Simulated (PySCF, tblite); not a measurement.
**C6H13BSi: geometry, infrared bands and NMR shifts**

What infrared bands and NMR shifts should C6H13BSi (`C=C[SiH2]CBC(=C)C`) show?

Programs: tblite 0.8.0 and PySCF 2.14.0, with density-fitted response routines of our own. Each step states its level of theory. These are calculated values for one molecule in the gas phase, unless marked as measured. Atoms are numbered from 0 throughout.

## (1) The molecule as given

21 atoms, charge 0, multiplicity 1; geometry from: force field or distance geometry start.

Bonds of the start (Å): C0–C1 1.32, C1–Si2 1.82, Si2–C3 1.90, C3–B4 1.59, B4–C5 1.59, C5–C6 1.32, C5–C7 1.47, C0–H8 1.08, C0–H9 1.09, C1–H10 1.09, Si2–H11 1.46, Si2–H12 1.49, C3–H13 1.10, C3–H14 1.10, B4–H15 1.18, C6–H16 1.06, C6–H17 1.10, C7–H18 1.12, C7–H19 1.12, C7–H20 1.13.

## (2) Relaxing the molecule with GFN2-xTB

The job: settings as JSON, then the geometry in Å.

```
{"job": {"kind": "relax", "xc": "GFN2-xTB", "basis": "xTB"}, "charge": 0, "multiplicity": 1}
C      3.526300     1.154800     0.227100
C      3.375200    -0.148100     0.389700
Si     1.740700    -0.916600     0.130100
C      0.419700     0.438800     0.296800
B     -0.897500    -0.198800     0.919000
C     -2.181200    -0.175500    -0.013500
C     -2.167900    -0.958300    -1.078600
C     -3.318500     0.692500     0.311400
H      2.637900     1.701200    -0.066000
H      4.482500     1.650100     0.385400
H      4.191300    -0.802500     0.691900
H      1.706700    -1.541700    -1.185500
H      1.512300    -1.975700     1.153800
H      0.220000     0.852900    -0.700700
H      0.880800     1.215400     0.921800
H     -0.789400    -1.144500     1.620600
H     -1.372900    -1.607100    -1.362700
H     -3.079700    -0.928300    -1.699600
H     -3.956700     0.195700     1.093100
H     -3.912100     0.820900    -0.625000
H     -3.026600     1.691700     0.745000
```

Command:

```sh
> OMP_NUM_THREADS=1 python probes_run.py task.json out
```

The driver reads the jobs from task.json and runs them one after another.

Log:

```text
step      E/eV     max force
  0    -607.26940    1.923
  1    -607.46390    1.117
  2    -607.54237    0.690
  3    -607.61209    0.673
  4    -607.65261    0.677
  5    -607.68396    0.419
  6    -607.71209    0.438
  7    -607.74466    0.362
  8    -607.77201    0.400
  9    -607.80073    0.412
 10    -607.82941    0.463
 11    -607.85585    0.449
 12    -607.87639    0.324
 13    -607.88885    0.253
 14    -607.89690    0.234
 15    -607.90515    0.224
 16    -607.91336    0.218
 17    -607.92122    0.214
 18    -607.92881    0.244
 19    -607.93621    0.244
 20    -607.94204    0.176
 21    -607.94535    0.124
 22    -607.94719    0.118
 23    -607.94873    0.101
 24    -607.95023    0.105
 25    -607.95157    0.094
 26    -607.95265    0.084
 27    -607.95353    0.069
 28    -607.95470    0.105
 29    -607.95592    0.108
 30    -607.95703    0.077
 31    -607.95800    0.084
 32    -607.95898    0.093
 33    -607.96013    0.104
 34    -607.96149    0.116
 35    -607.96289    0.097
 36    -607.96413    0.076
 37    -607.96522    0.074
 38    -607.96623    0.079
 39    -607.96718    0.083
 40    -607.96816    0.070
 41    -607.96931    0.083
 42    -607.97069    0.110
 43    -607.97230    0.129
 44    -607.97395    0.124
 45    -607.97562    0.102
 46    -607.97766    0.113
 47    -607.98021    0.131
 48    -607.98279    0.122
 49    -607.98474    0.087
 50    -607.98614    0.078
 51    -607.98757    0.093
 52    -607.98936    0.101
 53    -607.99136    0.092
 54    -607.99303    0.072
 55    -607.99409    0.103
 56    -607.99507    0.111
 57    -607.99620    0.092
 58    -607.99817    0.079
 59    -607.99925    0.071
 60    -608.00092    0.073
 61    -608.00241    0.085
 62    -608.00438    0.117
 63    -608.00666    0.128
 64    -608.00878    0.090
 65    -608.01042    0.082
 66    -608.01174    0.075
 67    -608.01300    0.099
 68    -608.01426    0.099
 69    -608.01546    0.070
 70    -608.01647    0.062
 71    -608.01705    0.058
 72    -608.01778    0.058
 73    -608.01827    0.045
 74    -608.01870    0.058
 75    -608.01918    0.066
 76    -608.01990    0.069
 77    -608.02073    0.073
 78    -608.02145    0.052
 79    -608.02198    0.046
 80    -608.02247    0.058
 81    -608.02304    0.083
 82    -608.02354    0.080
 83    -608.02385    0.050
 84    -608.02408    0.035
 85    -608.02433    0.029
 86    -608.02462    0.048
 87    -608.02498    0.050
 88    -608.02525    0.030
 89    -608.02546    0.032
 90    -608.02572    0.039
 91    -608.02612    0.058
 92    -608.02666    0.059
 93    -608.02721    0.062
 94    -608.02776    0.061
 95    -608.02838    0.055
 96    -608.02911    0.073
 97    -608.02977    0.055
 98    -608.03015    0.040
 99    -608.03032    0.026
100    -608.03048    0.034
101    -608.03076    0.040
102    -608.03113    0.045
103    -608.03154    0.046
104    -608.03193    0.044
105    -608.03228    0.046
106    -608.03264    0.057
107    -608.03303    0.061
108    -608.03344    0.045
109    -608.03383    0.043
110    -608.03416    0.042
111    -608.03443    0.040
112    -608.03473    0.050
113    -608.03512    0.059
114    -608.03578    0.074
115    -608.03672    0.067
116    -608.03773    0.058
117    -608.03843    0.073
118    -608.03940    0.085
119    -608.04002    0.112
120    -608.04173    0.085
121    -608.04284    0.061
122    -608.04374    0.083
123    -608.04472    0.091
124    -608.04591    0.087
125    -608.04762    0.077
126    -608.04877    0.081
127    -608.05015    0.094
128    -608.05125    0.084
129    -608.05220    0.071
130    -608.05301    0.047
131    -608.05352    0.052
132    -608.05409    0.039
133    -608.05438    0.033
134    -608.05455    0.034
135    -608.05472    0.028
136    -608.05494    0.034
137    -608.05517    0.035
138    -608.05536    0.036
139    -608.05554    0.035
140    -608.05574    0.037
141    -608.05596    0.037
142    -608.05621    0.043
143    -608.05646    0.038
144    -608.05675    0.041
145    -608.05697    0.036
146    -608.05725    0.041
147    -608.05745    0.037
148    -608.05763    0.029
149    -608.05778    0.026
150    -608.05792    0.030
151    -608.05806    0.038
152    -608.05821    0.037
153    -608.05840    0.035
154    -608.05859    0.027
155    -608.05874    0.023
156    -608.05885    0.021
157    -608.05896    0.020
158    -608.05907    0.020
159    -608.05919    0.021
160    -608.05929    0.020
161    -608.05938    0.020
162    -608.05947    0.020
163    -608.05958    0.020
164    -608.05970    0.018
165    -608.05978    0.018
166    -608.05987    0.023
167    -608.05998    0.023
168    -608.06014    0.027
169    -608.06036    0.032
170    -608.06064    0.033
171    -608.06093    0.036
172    -608.06117    0.037
173    -608.06135    0.037
174    -608.06154    0.023
175    -608.06178    0.019
176    -608.06195    0.023
177    -608.06211    0.021
178    -608.06220    0.020
179    -608.06228    0.019
180    -608.06238    0.022
181    -608.06251    0.029
182    -608.06268    0.032
183    -608.06284    0.031
184    -608.06305    0.030
185    -608.06326    0.026
186    -608.06343    0.025
187    -608.06355    0.023
188    -608.06365    0.021
189    -608.06374    0.020
190    -608.06383    0.019
191    -608.06390    0.023
192    -608.06396    0.024
193    -608.06403    0.017
194    -608.06409    0.011
195    -608.06412    0.011
196    -608.06416    0.016
197    -608.06421    0.017
198    -608.06426    0.015
199    -608.06430    0.012
200    -608.06434    0.013
201    -608.06438    0.013
202    -608.06442    0.014
203    -608.06445    0.014
204    -608.06448    0.010
205    -608.06449    0.009
```

Hardware: 1 thread of Arm Neoverse V2, shared host.

Relaxation path: (not every step is listed)

```csv
step,energy from step 0 (eV),largest force (eV/Å)
0,0.0000,1.9234
1,-0.1945,1.1173
2,-0.2730,0.6904
3,-0.3427,0.6734
4,-0.3832,0.6772
5,-0.4146,0.4193
6,-0.4427,0.4380
7,-0.4753,0.3622
8,-0.5026,0.3996
27,-0.6841,0.0694
46,-0.7083,0.1127
65,-0.7410,0.0825
84,-0.7547,0.0347
103,-0.7621,0.0463
122,-0.7743,0.0831
141,-0.7866,0.0372
160,-0.7899,0.0200
179,-0.7929,0.0186
198,-0.7949,0.0150
200,-0.7949,0.0134
201,-0.7950,0.0126
202,-0.7950,0.0140
203,-0.7950,0.0139
204,-0.7951,0.0104
205,-0.7951,0.0095
```

Close pairs (by a distance rule), those that changed most:

```csv
bond,before (Å),after (Å),change (Å)
C1–Si2,1.825,1.888,+0.063
C5–C7,1.467,1.507,+0.040
C7–H20,1.128,1.089,-0.039
C3–B4,1.590,1.552,-0.038
C7–H18,1.125,1.089,-0.035
C7–H19,1.116,1.089,-0.027
B4–C5,1.587,1.561,-0.026
C6–H17,1.104,1.081,-0.023
```

The next job starts from the end point, and lists it.

## (3) Infrared spectrum with GFN2-xTB

The job: settings as JSON, then the geometry in Å.

```
{"job": {"kind": "ir", "xc": "GFN2-xTB", "basis": "xTB"}, "charge": 0, "multiplicity": 1}
C      3.766854     0.787761    -0.060698
C      3.266944    -0.430253     0.078157
Si     1.488727    -0.867442     0.537554
C      0.431465     0.727227     0.577549
B     -1.025742     0.334746     0.939642
C     -2.094708    -0.000697    -0.147100
C     -1.781529    -0.260975    -1.417663
C     -3.536942    -0.077284     0.282278
H      3.162401     1.669819     0.079432
H      4.799534     0.968658    -0.320434
H      3.930855    -1.272581    -0.077537
H      0.977888    -1.821359    -0.459155
H      1.496222    -1.526520     1.852710
H      0.536034     1.210307    -0.393177
H      0.887648     1.379070     1.322521
H     -1.329196     0.249258     2.071762
H     -0.764514    -0.232011    -1.771332
H     -2.525058    -0.530969    -2.154175
H     -3.659993    -0.874635     1.014284
H     -4.199006    -0.269399    -0.560421
H     -3.836803     0.854220     0.760035
```

Log:

```text
mode    cm-1     km/mol
  1      28.8      0.00
  2      32.2      0.27
  3      64.1      0.04
  4      91.1      0.05
  5     121.4      0.98
  6     135.8      0.77
  7     179.9      0.99
  8     234.9      0.75
  9     334.2      1.08
 10     354.0      6.62
 11     382.3      6.96
 12     402.5      4.59
 13     464.5      0.60
 14     513.4     44.53
 15     607.9     33.86
 16     638.1      9.80
 17     654.2     30.91
 18     682.4     60.03
 19     732.4     47.21
 20     752.6    168.42
 21     773.7    130.36
 22     789.1    298.52
 23     848.3     51.94
 24     916.7     35.18
 25     921.9     12.90
 26     962.3     16.71
 27     977.8      2.08
 28    1007.7     18.06
 29    1014.1     16.67
 30    1031.8     11.65
 31    1037.3      1.49
 32    1062.1     63.95
 33    1087.0    162.37
 34    1145.3    170.25
 35    1276.0     73.01
 36    1279.4     11.68
 37    1395.8      1.27
 38    1419.8      8.44
 39    1421.7      1.92
 40    1472.3      0.30
 41    1482.3      4.40
 42    1493.3      4.08
 43    1657.5     25.93
 44    1669.5     12.54
 45    2187.5    441.84
 46    2203.5    179.72
 47    2596.9    166.32
 48    2980.8     47.74
 49    2989.9     28.64
 50    3005.0     32.28
 51    3016.0     40.89
 52    3020.7     33.14
 53    3026.6     45.99
 54    3062.6     58.35
 55    3069.6     50.42
 56    3097.2     45.32
 57    3111.2     47.26
```

The strongest bands and the atoms that carry them (share of the mass-weighted mode):

```csv
cm⁻¹,km/mol,atoms
753,168.4,"Si2 21 %, H11 15 %, H15 14 %, B4 13 %"
774,130.4,"C3 17 %, Si2 15 %, H15 14 %, B4 11 %"
789,298.5,"H11 41 %, H12 39 %"
1087,162.4,"H13 45 %, H14 34 %, C3 16 %"
1145,170.2,"B4 26 %, H15 21 %, C5 11 %"
2188,441.8,"H11 53 %, H12 43 %"
2204,179.7,"H12 54 %, H11 44 %"
2597,166.3,H15 92 %
```

## (4) Nuclear shieldings: PBE0/pcSseg-1

Settings changed since step 3:

```diff
@@ -1,2 +1,2 @@
-{"job": {"kind": "ir", "xc": "GFN2-xTB", "basis": "xTB"}, "charge": 0, "multiplicity": 1}
+{"job": {"kind": "nmr", "xc": "PBE0", "basis": "pcSseg-1"}, "charge": 0, "multiplicity": 1}
 C      3.766854     0.787761    -0.060698
```

Method: GIAO PBE0/pcSseg-1 NMR shielding, non-relativistic, gas phase.

Log:

```text
coarse grid: 17288 points
cycle   1  E = -550.1452543760  dE =  5.750e-01  |g| = 5.086e-01  |ddm| = 3.964e+00
cycle   2  E = -550.1351215337  dE =  1.013e-02  |g| = 5.474e-01  |ddm| = 9.432e-01
cycle   3  E = -550.2156428289  dE = -8.052e-02  |g| = 6.161e-02  |ddm| = 5.464e-01
cycle   4  E = -550.2162180193  dE = -5.752e-04  |g| = 4.026e-02  |ddm| = 7.393e-02
cycle   5  E = -550.2166254797  dE = -4.075e-04  |g| = 7.564e-03  |ddm| = 3.650e-02
cycle   6  E = -550.2166422394  dE = -1.676e-05  |g| = 1.742e-03  |ddm| = 9.867e-03
cycle   7  E = -550.2166429917  dE = -7.524e-07  |g| = 4.312e-04  |ddm| = 1.813e-03
final grid: 160224 points
cycle   8  E = -550.2632878323  dE = -4.920e-05  |g| = 8.813e-03  |ddm| = 3.198e-02
cycle   9  E = -550.2632839040  dE =  3.928e-06  |g| = 9.668e-03  |ddm| = 1.626e-02
cycle  10  E = -550.2633086624  dE = -2.476e-05  |g| = 8.619e-04  |ddm| = 8.598e-03
cycle  11  E = -550.2633088175  dE = -1.551e-07  |g| = 3.866e-04  |ddm| = 9.539e-04
cycle  12  E = -550.2633088549  dE = -3.738e-08  |g| = 8.288e-05  |ddm| = 3.499e-04
cycle  13  E = -550.2633088567  dE = -1.811e-09  |g| = 2.064e-05  |ddm| = 9.891e-05
cycle  14  E = -550.2633088568  dE = -1.037e-10  |g| = 7.169e-06  |ddm| = 2.419e-05
converged SCF energy = -550.2633088568

GIAO shielding tensors (ppm)
atom      isotropic    diamagn.    paramagn.     s11        s22        s33       span
  0 C       45.389     254.053    -208.664    -80.725     47.336    169.556    250.281
  1 C       45.121     262.413    -217.292    -71.500     29.530    177.333    248.833
  2 Si     396.864     883.206    -486.341    348.391    397.806    444.396     96.004
  3 C      170.253     262.256     -92.002    139.009    181.392    190.359     51.349
  4 B       27.300     193.816    -166.517    -41.890      4.394    119.395    161.285
  5 C       27.559     261.682    -234.123    -93.197     -4.303    180.176    273.374
  6 C       46.311     257.897    -211.587    -65.841     55.208    149.565    215.406
  7 C      156.864     244.864     -88.000    135.858    151.251    183.483     47.625
  8 H       25.511      33.665      -8.153     22.050     24.570     29.914      7.864
  9 H       25.200      26.532      -1.332     22.417     24.710     28.472      6.055
 10 H       25.124      28.455      -3.331     23.579     24.572     27.222      3.643
 11 H       27.456      32.196      -4.740     23.495     27.214     31.660      8.165
 12 H       27.166      30.805      -3.640     23.792     25.670     32.035      8.243
 13 H       29.988      37.483      -7.495     26.108     29.478     34.378      8.270
 14 H       29.984      34.099      -4.115     26.158     28.338     35.456      9.298
 15 H       24.560      33.046      -8.486     18.722     25.791     29.168     10.446
 16 H       25.510      36.562     -11.051     23.663     24.099     28.769      5.106
 17 H       25.383      31.948      -6.565     22.903     24.964     28.283      5.380
 18 H       29.332      28.101       1.232     25.989     27.608     34.400      8.410
 19 H       29.868      28.115       1.753     26.240     29.154     34.208      7.968
 20 H       29.441      27.802       1.639     26.001     27.937     34.384      8.383
```

Run time: 38 s. Hardware: 1 thread of Arm Neoverse V2, shared host; peak memory 0.94 GiB.

The references, computed at this level on geometries of the same kind, shield at (ppm): 1H TMS 31.72, 13C TMS 186.9, 29Si TMS 349.2, 11B BF3·OEt2 100.1. Their shielding less the atom's gives the shift. The references are single molecules in the gas phase. Atoms listed in one row are averaged.

```csv
atoms,environment,σ (ppm),δ (ppm),δ scaled to CDCl3
C5,fully substituted alkene carbon,27.6,159.4,153.6
C1,alkene CH,45.1,141.8,136.5
C0,terminal =CH2 carbon,45.4,141.5,136.2
C6,terminal =CH2 carbon,46.3,140.6,135.3
C7,allylic methyl carbon,156.9,30.1,27.4
C3,sp3 CH2 bonded to B and Si,170.3,16.7,14.4
H15,hydrogen on a boron bonded to 2 C,24.56,7.16,–
H10,hydrogen on an alkene CH,25.12,6.59,6.32
H9,hydrogen on a terminal =CH2 carbon,25.20,6.52,6.25
H17,hydrogen on a terminal =CH2 carbon,25.38,6.33,6.08
H16,hydrogen on a terminal =CH2 carbon,25.51,6.21,5.96
H8,hydrogen on a terminal =CH2 carbon,25.51,6.21,5.96
"H11, H12",hydrogen on a silicon bonded to 2 C,27.31,4.41,–
"H18, H19, H20",hydrogen on an allylic methyl carbon,29.55,2.17,2.15
"H13, H14",hydrogen on an sp3 CH2 bonded to B and Si,29.99,1.73,1.74
Si2,"silicon bonded to 2 C, 2 H",396.9,-47.7,–
B4,"boron bonded to 2 C, H",27.3,72.8,–
```

The scaled column applies a straight-line fit of computed shieldings to shifts measured in CDCl3 (root-mean-square error 0.16 ppm for H, 1.9 ppm for C).

Charges from the same density, by scheme (e):

```csv
atoms,Mulliken,IAO,Hirshfeld,ESP fit
C0,-0.16,-0.28,-0.09,-0.29
C1,-0.48,-0.42,-0.14,-0.32
Si2,0.67,0.78,0.35,0.50
C3,-0.76,-0.66,-0.22,-0.57
B4,0.40,0.13,0.14,0.20
C5,-0.53,-0.10,-0.06,0.27
C6,-0.08,-0.26,-0.08,-0.58
C7,-0.18,-0.41,-0.12,-0.53
```

Mayer bond orders: C0–C1 2.00, C1–Si2 0.89, Si2–C3 0.88, C3–B4 1.06, B4–C5 0.95, C5–C6 1.93, C5–C7 1.06.

## (5) Outcome

| quantity | value |
| --- | --- |
| strongest single infrared mode (GFN2-xTB) | 2188 cm⁻¹, 442 km/mol |
| zero-point energy (GFN2-xTB) | 104.2 kcal/mol |
| 13C shifts against TMS (PBE0/pcSseg-1) | 159.4, 141.8, 141.5, 140.6, 30.1, 16.7 ppm |
| 1H shifts against TMS (PBE0/pcSseg-1, means over atoms taken as alike) | 7.16, 6.59, 6.52, 6.33, 6.21, 6.21, 4.41, 2.17, 1.73 ppm |
| 29Si shifts against TMS (PBE0/pcSseg-1) | -47.7 ppm |
| 11B shifts against BF3·OEt2 (PBE0/pcSseg-1) | 72.8 ppm |

Over 205 steps the energy fell by 0.795 eV; of the close pairs, C1–Si2 changed most, 1.825 to 1.888 Å. All 57 modes are real, so the xTB geometry is a minimum. The strongest single mode, at 2188 cm⁻¹, moves mainly H11 and H12. Unscaled tight-binding wavenumbers are off by several per cent, some by more. Its intensities can rank the bands wrongly. At PBE0/pcSseg-1: The largest span, 273 ppm, is at C5, where the paramagnetic term is -234 ppm.
